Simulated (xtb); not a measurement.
# BSiSbH6O (SMILES [SiH3]O[BH][SbH2]), step by step, part 2 of 3

xtb 6.7.1 later snapshot. Earlier steps stand in the parts before.

### 3 C2H6S+: a geometry optimisation at GFN1-xTB (run 2)

The input, mol.xyz:

```xyz
9

C     -0.525630     1.010350    -0.787490
S      0.811760    -0.164480    -0.795600
C      0.568440    -1.017900     0.747730
H     -1.486180     0.494920    -0.750040
H     -0.466960     1.604650    -1.696470
H     -0.456750     1.663970     0.082900
H     -0.397800    -1.524520     0.752970
H      1.363890    -1.750870     0.863810
H      0.589240    -0.316120     1.582190
```

On the command line:

```sh
xtb --gfn 1 -o tight --chrg 1 --uhf 1 -- mol.xyz > run.log 2> xtb.err
```

The log of the run:

```text
* xtb version 6.7.1
   ID    Z sym.   atoms
    1    6 C      1, 3
    2   16 S      2
    3    1 H      4-9

           -------------------------------------------------
          |                Calculation Setup                |
           -------------------------------------------------

          program call               : xtb --gfn 1 -o tight --chrg 1 --uhf 1 -- mol.xyz
          coordinate file            : mol.xyz
          omp threads                :                     1

           -------------------------------------------------
          |                 G F N 1 - x T B                 |
           -------------------------------------------------

      * Hamiltonian:
        H0-scaling (s, p, d)           1.850000    2.250000    2.000000
        zeta-weighting                 0.000000
      * Dispersion:
        s8                             2.400000
        a1                             0.630000
        a2                             5.000000
        s9                             0.000000
      * Repulsion:
        kExp                           1.500000
        rExp                           1.000000
      * Coulomb:
        alpha                          2.000000
        third order                    atomic
        anisotropic                    false
      * Halogen bond correction:
        rad-scale                      1.300000
        damping                        0.440000

          ...................................................
          :                      SETUP                      :
          :.................................................:
          :  # basis functions                  30          :
          :  # atomic orbitals                  29          :
          :  # shells                           19          :
          :  # electrons                        19          :
          :  # halogen bonds                     0          :
          :  max. iterations                   250          :
          :  Hamiltonian                  GFN1-xTB          :
          :  restarted?                      false          :
          :  GBSA solvation                  false          :
          :  PC potential                    false          :
          :  electronic temp.          300.0000000     K    :
          :  accuracy                    1.0000000          :
          :  -> integral cutoff          0.2500000E+02      :
          :  -> integral neglect         0.1000000E-07      :
          :  -> SCF convergence          0.1000000E-05 Eh   :
          :  -> wf. convergence          0.2000000E-04 e    :
          :  Broyden damping             0.4000000          :
          :  net charge                          1          :
          :  unpaired electrons                  1          :
          ...................................................

 iter      E             dE          RMSdq      gap      omega  full diag
   1    -10.7070690 -0.107071E+02  0.660E+00    5.75       0.0  T
   2    -10.7192913 -0.122223E-01  0.372E+00    5.68       1.0  T
   3    -10.6823032  0.369881E-01  0.251E+00    5.64       1.0  T
[... 6 lines of this table left out ...]
  10    -10.7300610 -0.299494E-11  0.538E-07    5.70   61972.1  T

   *** convergence criteria satisfied after 10 iterations ***

         #    Occupation            Energy/Eh            Energy/eV
      -------------------------------------------------------------
         1        2.0000           -1.1841552             -32.2225
       ...           ...                  ...                  ...
         4        2.0000           -0.7965404             -21.6750
         5        2.0000           -0.7926585             -21.5693
         6        2.0000           -0.7897643             -21.4906
[... 8 lines of this table left out ...]
        15                         -0.3445250              -9.3750
       ...                                ...                  ...
        29                          0.2147108               5.8426
      -------------------------------------------------------------
                  HL-Gap            0.2095109 Eh            5.7011 eV
             Fermi-level           -0.6436915 Eh          -17.5157 eV

 SCC (total)                   0 d,  0 h,  0 min,  0.004 sec
 SCC setup                      ...        0 min,  0.000 sec (  1.210%)
 Dispersion                     ...        0 min,  0.000 sec (  0.547%)
 classical contributions        ...        0 min,  0.000 sec (  0.126%)
 integral evaluation            ...        0 min,  0.001 sec ( 23.004%)
 iterations                     ...        0 min,  0.001 sec ( 32.544%)
 molecular gradient             ...        0 min,  0.002 sec ( 39.552%)
 printout                       ...        0 min,  0.000 sec (  2.791%)

[... 35 lines left out ...]
          :   energy convergence         0.1000000E-05 Eh   :
[... 27 lines left out ...]
 * total energy  :   -10.6139428 Eh     change        0.1421085E-13 Eh
[... 35 lines left out ...]
 * total energy  :   -10.6146089 Eh     change       -0.1228336E-03 Eh
[... 34 lines left out ...]
 * total energy  :   -10.6146309 Eh     change       -0.3420880E-05 Eh
[... 34 lines left out ...]
 * total energy  :   -10.6146378 Eh     change       -0.5597562E-05 Eh
[... 34 lines left out ...]
 * total energy  :   -10.6146552 Eh     change       -0.1007937E-04 Eh
[... 33 lines left out ...]
 * total energy  :   -10.6146740 Eh     change       -0.1012878E-04 Eh
[... 33 lines left out ...]
 * total energy  :   -10.6146982 Eh     change       -0.1269008E-04 Eh
[... 33 lines left out ...]
 * total energy  :   -10.6147265 Eh     change       -0.1463243E-04 Eh
[... 33 lines left out ...]
 * total energy  :   -10.6147578 Eh     change       -0.1592989E-04 Eh
[... 33 lines left out ...]
 * total energy  :   -10.6147909 Eh     change       -0.1667672E-04 Eh
[... 44 lines left out ...]
 * total energy  :   -10.6148248 Eh     change       -0.1699585E-04 Eh
[... 35 lines left out ...]
 * total energy  :   -10.6149313 Eh     change       -0.6557165E-04 Eh
[... 37 lines left out ...]
 * total energy  :   -10.6150390 Eh     change       -0.5644872E-04 Eh
[... 37 lines left out ...]
 * total energy  :   -10.6152289 Eh     change       -0.1306346E-03 Eh
[... 37 lines left out ...]
 * total energy  :   -10.6153084 Eh     change       -0.6772236E-04 Eh
[... 36 lines left out ...]
 * total energy  :   -10.6154814 Eh     change       -0.1438360E-03 Eh
[... 37 lines left out ...]
 * total energy  :   -10.6156821 Eh     change       -0.1151105E-03 Eh
[... 37 lines left out ...]
 * total energy  :   -10.6157830 Eh     change       -0.1082276E-03 Eh
[... 37 lines left out ...]
 * total energy  :   -10.6158320 Eh     change       -0.1200579E-04 Eh
[... 34 lines left out ...]
 * total energy  :   -10.6158550 Eh     change       -0.9719625E-05 Eh
[... 36 lines left out ...]
 * total energy  :   -10.6158616 Eh     change       -0.2592264E-05 Eh
[... 45 lines left out ...]
 * total energy  :   -10.6158643 Eh     change       -0.4497366E-06 Eh
[... 7 lines left out ...]
 total energy gain   :        -0.0019215 Eh       -1.2058 kcal/mol
[... 45 lines left out ...]
          |                Final Singlepoint                |
[... 20 lines left out ...]
          :  -> wf. convergence          0.2000000E-04 e    :
[... 5 lines left out ...]
 iter      E             dE          RMSdq      gap      omega  full diag
   1    -10.7313058 -0.107313E+02  0.257E-06    5.68       0.0  T
   2    -10.7313058 -0.195399E-13  0.113E-06    5.68   29509.5  T
   3    -10.7313058 -0.159872E-13  0.680E-07    5.68   48984.2  T

   *** convergence criteria satisfied after 3 iterations ***

         #    Occupation            Energy/Eh            Energy/eV
      -------------------------------------------------------------
         1        2.0000           -1.1788635             -32.0785
       ...           ...                  ...                  ...
         4        2.0000           -0.7911472             -21.5282
         5        2.0000           -0.7906207             -21.5139
         6        2.0000           -0.7883967             -21.4534
[... 8 lines of this table left out ...]
        15                         -0.3408169              -9.2741
       ...                                ...                  ...
        29                          0.2110876               5.7440
      -------------------------------------------------------------
                  HL-Gap            0.2087660 Eh            5.6808 eV
             Fermi-level           -0.6350905 Eh          -17.2817 eV

 SCC (total)                   0 d,  0 h,  0 min,  0.003 sec
 SCC setup                      ...        0 min,  0.000 sec (  1.167%)
 Dispersion                     ...        0 min,  0.000 sec (  0.479%)
 classical contributions        ...        0 min,  0.000 sec (  0.149%)
 integral evaluation            ...        0 min,  0.001 sec ( 30.252%)
 iterations                     ...        0 min,  0.000 sec ( 11.086%)
 molecular gradient             ...        0 min,  0.002 sec ( 53.640%)
 printout                       ...        0 min,  0.000 sec (  2.854%)

         :::::::::::::::::::::::::::::::::::::::::::::::::::::
         ::                     SUMMARY                     ::
         :::::::::::::::::::::::::::::::::::::::::::::::::::::
         :: total energy             -10.615864266053 Eh    ::
         :: gradient norm              0.000387026278 Eh/a0 ::
         :: HOMO-LUMO gap              5.680811744986 eV    ::
         ::.................................................::
         :: SCC energy               -10.731305806843 Eh    ::
         :: -> electrostatic           0.122788457655 Eh    ::
         :: repulsion energy           0.117760412505 Eh    ::
         :: dispersion energy         -0.002318871715 Eh    ::
         :: halogen bond corr.         0.000000000000 Eh    ::
         :: add. restraining           0.000000000000 Eh    ::
         :: total charge               1.000000000000 e     ::
         :::::::::::::::::::::::::::::::::::::::::::::::::::::

           -------------------------------------------------
          |                Property Printout                |
           -------------------------------------------------

    * Orbital Energies and Occupations

         #    Occupation            Energy/Eh            Energy/eV
      -------------------------------------------------------------
         1        2.0000           -1.1788635             -32.0785
         2        2.0000           -0.8878248             -24.1589
         3        2.0000           -0.8708922             -23.6982
[... 17 lines of this table left out ...]
        21                         -0.2674270              -7.2771
       ...                                ...                  ...
        29                          0.2110876               5.7440
      -------------------------------------------------------------
                  HL-Gap            0.2087660 Eh            5.6808 eV
             Fermi-level           -0.6350905 Eh          -17.2817 eV

  Mulliken/CM5 charges         n(s)   n(p)   n(d)
     1      0.02477 -0.10595   1.034  2.942  0.000
     2      0.17466  0.11889   1.938  3.861  0.027
     3      0.02475 -0.10605   1.033  2.942  0.000
[... 5 lines of this table left out ...]
     9      0.10204  0.15543   0.898  0.000  0.000

Wiberg/Mayer (AO) data.
largest (>0.10) Wiberg bond orders for each atom

 ---------------------------------------------------------------------------
     #   Z sym  total        # sym  WBO       # sym  WBO       # sym  WBO
 ---------------------------------------------------------------------------
     1   6      3.926 --     2      1.085     6      0.974     5      0.907
                             4      0.899
     2  16      2.383 --     1      1.085     3      1.085
     3   6      3.926 --     2      1.085     9      0.974     7      0.908
                             8      0.898
     4   1      0.980 --     1      0.899
     5   1      0.982 --     1      0.907
     6   1      0.989 --     1      0.974
     7   1      0.982 --     3      0.908
     8   1      0.980 --     3      0.898
     9   1      0.989 --     3      0.974
 ---------------------------------------------------------------------------

Topologies differ in total number of bonds
Writing topology from bond orders to xtbtopo.mol

 dipole moment from electron density (au)
     X       Y       Z
   0.0155  -0.1557  -0.2204  total (Debye):    0.687

           -------------------------------------------------
          |                Geometry Summary                 |
           -------------------------------------------------

      molecular mass/u    :       62.1339037
   center of mass at/Å    :        0.0276983      -0.3061457      -0.4296898
  moments of inertia/u·Å² :        0.2398040E+02   0.7104622E+02   0.8884581E+02
rotational constants/cm⁻¹ :        0.7029754E+00   0.2372770E+00   0.1897403E+00

 * 8 selected distances

     #   Z          #   Z                                           value/Å
     1   6          2  16                                         1.7693449
     2  16          3   6                                         1.7694088 (max)
     1   6          4   1                                         1.0963626
     1   6          5   1                                         1.0953639
     1   6          6   1                                         1.0865655
     3   6          7   1                                         1.0950076
     3   6          8   1                                         1.0961623
     3   6          9   1                                         1.0865211 (min)

 * 2 distinct bonds (by element types)

   Z      Z             #   av. dist./Å        max./Å        min./Å
   1 H    6 C           6     1.0926638     1.0963626     1.0865211
   6 C   16 S           2     1.7693769     1.7694088     1.7693449

optimized geometry written to: xtbopt.xyz

           -------------------------------------------------
          | TOTAL ENERGY              -10.615864266053 Eh   |
          | GRADIENT NORM               0.000387026278 Eh/α |
          | HOMO-LUMO GAP               5.680811744986 eV   |
           -------------------------------------------------

------------------------------------------------------------------------
------------------------------------------------------------------------
 total:
 * wall-time:     0 d,  0 h,  0 min,  0.148 sec
 *  cpu-time:     0 d,  0 h,  0 min,  0.148 sec
 * ratio c/w:     1.000 speedup
 SCF:
 * wall-time:     0 d,  0 h,  0 min,  0.004 sec
 *  cpu-time:     0 d,  0 h,  0 min,  0.004 sec
 * ratio c/w:     0.997 speedup
 ANC optimizer:
 * wall-time:     0 d,  0 h,  0 min,  0.140 sec
 *  cpu-time:     0 d,  0 h,  0 min,  0.140 sec
 * ratio c/w:     1.000 speedup
```

Standard error:

```text
normal termination of xtb
```

Wall time 0.16 s (1 thread of Arm Neoverse V2, shared host).

The path in brief:

| step | energy from the first frame kept (eV) |
| --- | --- |
| 0 | 0.0000 |
| 2 | -0.0181 |
| 4 | -0.0187 |
| 6 | -0.0189 |
| 8 | -0.0194 |
| 10 | -0.0199 |
| 12 | -0.0206 |
| 14 | -0.0213 |
| 16 | -0.0222 |
| 18 | -0.0231 |
| 20 | -0.0240 |
| 22 | -0.0269 |
| 24 | -0.0298 |
| 26 | -0.0350 |
| 28 | -0.0372 |
| 30 | -0.0419 |
| 32 | -0.0473 |
| 34 | -0.0501 |
| 36 | -0.0514 |
| 38 | -0.0520 |
| 40 | -0.0522 |
| 42 | -0.0523 |

After the run. Bond lengths: C1–S2 1.769 Å, S2–C3 1.769 Å, C1–H4 1.096 Å, C1–H5 1.095 Å, C1–H6 1.087 Å, C3–H7 1.095 Å, C3–H8 1.096 Å, C3–H9 1.087 Å. Some angles: C1–S2–C3 107.0°, S2–C1–H4 107.7°, S2–C1–H5 107.5°, S2–C1–H6 113.6°, S2–C3–H7 107.5°, S2–C3–H8 107.6°, S2–C3–H9 113.6°, H4–C1–H5 106.1°, H4–C1–H6 110.6°, H5–C1–H6 111.1°.

(Part 2 of 3 ends here.)
